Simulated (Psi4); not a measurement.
**BGeNH6 (SMILES B[NH][GeH3]): HF/STO-3G**

What is the vertical ionisation energy of BGeNH6 at HF/STO-3G? 

Program for the calculation: Psi4 1.11.

## 1. Starting point

The species is BGeNH6 (9 atoms), meant as a singlet with charge 0. As SMILES, `B[NH][GeH3]`. The coordinates come from a PBE0-D4/def2-TZVP relaxation.

Bond lengths: B1–N2 1.392 Å, N2–Ge3 1.854 Å, B1–H4 1.199 Å, B1–H5 1.199 Å, N2–H6 1.010 Å, Ge3–H7 1.538 Å, Ge3–H8 1.530 Å, Ge3–H9 1.538 Å. Some angles: B1–N2–Ge3 126.2°, B1–N2–H6 117.9°, Ge3–N2–H6 115.9°, N2–B1–H4 119.2°, N2–B1–H5 119.6°, N2–Ge3–H7 109.1°, N2–Ge3–H8 106.5°, N2–Ge3–H9 109.1°, H4–B1–H5 121.2°, H7–Ge3–H8 111.5°.

## 2. The energy at HF/STO-3G

Contents of calc.py:

```python
import psi4

psi4.set_memory(2200000000)
psi4.set_num_threads(1)
psi4.core.set_output_file('run.log', False)

molecule = psi4.geometry("""
B     -0.874000     0.629500    -1.162900
N     -0.023300     0.687100    -0.062700
Ge     0.665200    -0.761400     0.866600
H     -1.217900    -0.440700    -1.581000
H     -1.249100     1.647000    -1.674800
H      0.253900     1.598400     0.272500
H      2.201600    -0.714800     0.804900
H      0.114900    -2.015200     0.184600
H      0.217300    -0.676000     2.335700
symmetry c1
""")

psi4.set_options({
    'basis': 'STO-3G',
    'puream': True,
    'e_convergence': 1e-09,
    'd_convergence': 1e-08,
    'scf_type': 'pk',
})

e_tot, wfn = psi4.energy("hf", return_wfn=True)
print(f'total energy {e_tot:.8f} hartree = {e_tot * 27.211386:.5f} eV')
for k, v in sorted(psi4.core.scalar_variables().items()):
    print(f'{k:45s} {v:18.10f}')
```

The run is started by

```sh
$ python calc.py
```

run.log, cut to the lines that bear on the results:

```text
[...]
  Running in c1 symmetry.
[...]
  Nuclear repulsion =  177.534512165479441
[...]
  Multiplicity = 1
[...]
  Nalpha       = 25
  Nbeta        = 25
[...]
    Number of basis functions: 34
[...]
   @RHF iter   1: -2133.10022578243525   -4.45277e+00   1.86071e-02 DIIS/ADIIS
[...]
   @RHF iter  10: -2133.42087031059782    4.54747e-13   3.24338e-09 DIIS
[...]
    Orbital Energies [Eh]
    ---------------------
    Doubly Occupied:
       1A   -400.583416     2A    -50.425820     3A    -45.489828
       4A    -45.489568     5A    -45.489552     6A    -15.280124
       7A     -7.361181     8A     -6.506200     9A     -4.547699
      10A     -4.547157    11A     -4.546945    12A     -1.067157
      13A     -0.691101    14A     -0.689136    15A     -0.689129
      16A     -0.686189    17A     -0.685716    18A     -0.675414
      19A     -0.634492    20A     -0.524428    21A     -0.454419
      22A     -0.447516    23A     -0.424649    24A     -0.379819
      25A     -0.336669
[...]
  @RHF Final Energy: -2133.42087031059782
   => Energetics <=
    Nuclear Repulsion Energy =            177.5345121654794411
    One-Electron Energy =               -3344.6041194753747732
    Two-Electron Energy =                1033.6487369992973981
    Total Energy =                      -2133.4208703105978202
[...]
 Multipole Moments:
 ------------------------------------------------------------------------------------
     Multipole            Electronic (a.u.)      Nuclear  (a.u.)        Total (a.u.)
 ------------------------------------------------------------------------------------
 L = 1.  Multiply by 2.5417464519 to convert [e a0] to [Debye]
 Dipole X            :          3.8243671           -3.3287215            0.4956456
 Dipole Y            :         -4.2507299            4.1632646           -0.0874653
 Dipole Z            :          5.0646704           -4.4201616            0.6445088
 Magnitude           :                                                    0.8177446
[...]
```

Standard output:

```text
total energy -2133.42087031 hartree = -58053.33880 eV
CURRENT ENERGY                                  -2133.4208703106
CURRENT REFERENCE ENERGY                        -2133.4208703106
DD SOLVATION ENERGY                                 0.0000000000
HF KINETIC ENERGY                                2132.4878436118
HF POTENTIAL ENERGY                             -4265.9087139224
HF TOTAL ENERGY                                 -2133.4208703106
HF VIRIAL RATIO                                     2.0004375297
NUCLEAR REPULSION ENERGY                          177.5345121655
ONE-ELECTRON ENERGY                             -3344.6041194754
PCM POLARIZATION ENERGY                             0.0000000000
PE ENERGY                                           0.0000000000
SCF ITERATION ENERGY                            -2133.4208703106
SCF ITERATIONS                                     10.0000000000
SCF TOTAL ENERGY                                -2133.4208703106
TWO-ELECTRON ENERGY                              1033.6487369993
```

It took 1.4 s on 1 thread of Intel Xeon 6975P-C (Granite Rapids), shared host; peak memory 0.2 GiB.

## 3. The doublet cation: energy and gradient at UHF/STO-3G

Contents of job.inp:

```
memory 2.2 GB

molecule system {
  1 2
  B     -0.874000     0.629500    -1.162900
  N     -0.023300     0.687100    -0.062700
  Ge     0.665200    -0.761400     0.866600
  H     -1.217900    -0.440700    -1.581000
  H     -1.249100     1.647000    -1.674800
  H      0.253900     1.598400     0.272500
  H      2.201600    -0.714800     0.804900
  H      0.114900    -2.015200     0.184600
  H      0.217300    -0.676000     2.335700
  symmetry c1
  no_reorient
  no_com
}

set basis STO-3G
set reference uhf
set puream true
set e_convergence 1e-09
set d_convergence 1e-08
set scf_type pk
set maxiter 100

E, wfn = gradient("scf", return_wfn=True)
oeprop(wfn, "MULLIKEN_CHARGES", "DIPOLE", "QUADRUPOLE", title="SCF")
print_variables()
```

The run is started by

```sh
$ psi4 -i job.inp -o job.out -n 1
```

job.out, cut to the lines that bear on the results:

```text
[...]
  Running in c1 symmetry.
[...]
  Nuclear repulsion =  177.534512165479441
[...]
  Multiplicity = 2
[...]
  Nalpha       = 25
  Nbeta        = 24
[...]
    Number of basis functions: 34
[...]
   @UHF iter   1: -2132.73830458663042   -4.09085e+00   2.20484e-02 ADIIS/DIIS
[...]
   @UHF iter  14: -2133.16476507551261    0.00000e+00   7.93192e-09 DIIS
[...]
   @S^2 Observed:                7.595017925E-01
[...]
  @UHF Final Energy: -2133.16476507551261
   => Energetics <=
    Nuclear Repulsion Energy =            177.5345121654794411
    One-Electron Energy =               -3330.8579432059532337
    Two-Electron Energy =                1020.1586659649610738
    Total Energy =                      -2133.1647650755126051
  UHF NO Occupations:
  HONO-2 :   23  A 1.9988688
  HONO-1 :   24  A 1.9979314
[...]
  -Total Gradient:
     Atom            X                  Y                   Z
    ------   -----------------  -----------------  -----------------
       1        0.099762161743     0.001449100339     0.129185541916
       2       -0.067279383969     0.025615807093    -0.087811702111
       3       -0.028660045015     0.061739807053    -0.038629818284
       4       -0.008708931835    -0.020734917609    -0.010750513796
       5       -0.008593429753     0.019057502331    -0.011635046048
       6       -0.009482331001    -0.039192273396    -0.011249377638
       7        0.037454662765    -0.007726352492     0.004596807174
       8       -0.009275034105    -0.033324288677    -0.011210933927
       9       -0.005217668854    -0.006884384763     0.037505042596
[...]
  Mulliken Charges: (a.u.)
   Center  Symbol    Alpha    Beta     Spin     Total
       1     B     2.31049  2.29673  0.01376  0.39278
       2     N     4.20742  3.12211  1.08531 -0.32953
       3    GE    15.57066 15.68395 -0.11329  0.74540
       4     H     0.49617  0.49967 -0.00350  0.00416
       5     H     0.49426  0.49711 -0.00285  0.00863
       6     H     0.31381  0.38186 -0.06805  0.30433
       7     H     0.54077  0.49687  0.04390 -0.03764
       8     H     0.52565  0.52485  0.00080 -0.05050
       9     H     0.54077  0.49685  0.04392 -0.03762
   Total alpha = 25.00000, Total beta = 24.00000, Total charge =  1.00000
[...]
```

Run time: 1.7 s. Hardware: 1 thread of Intel Xeon 6975P-C (Granite Rapids), shared host; peak memory 0.2 GiB.

## 4. Outcome

At HF/STO-3G:

```
                                          quantity           value
                      singlet BGeNH6: total energy  -2133.42087 Eh
                     singlet BGeNH6: dipole moment          2.08 D
                       singlet BGeNH6: HOMO energy        -9.16 eV
                       singlet BGeNH6: LUMO energy         9.31 eV
                     singlet BGeNH6: HOMO–LUMO gap        18.47 eV
                      doublet cation: total energy  -2133.16477 Eh
doublet cation: HOMO energy (highest over α and β)       -17.23 eV
 doublet cation: LUMO energy (lowest over α and β)        -5.14 eV
                              doublet cation: ⟨S²⟩           0.760
          doublet cation: largest force on an atom      8.394 eV/Å
vertical ionisation energy (to the doublet cation)        6.969 eV
```

In words: Removing an electron at fixed nuclei costs 6.97 eV (161 kcal/mol). −ε(HOMO) before ionisation, 9.16 eV, is 2.19 eV above this ionisation energy. In a minimal basis such a difference can be off by several eV, whatever the method. Mulliken charges (doublet cation) run from -0.33 on N2 to +0.75 on Ge3; they depend strongly on the basis.
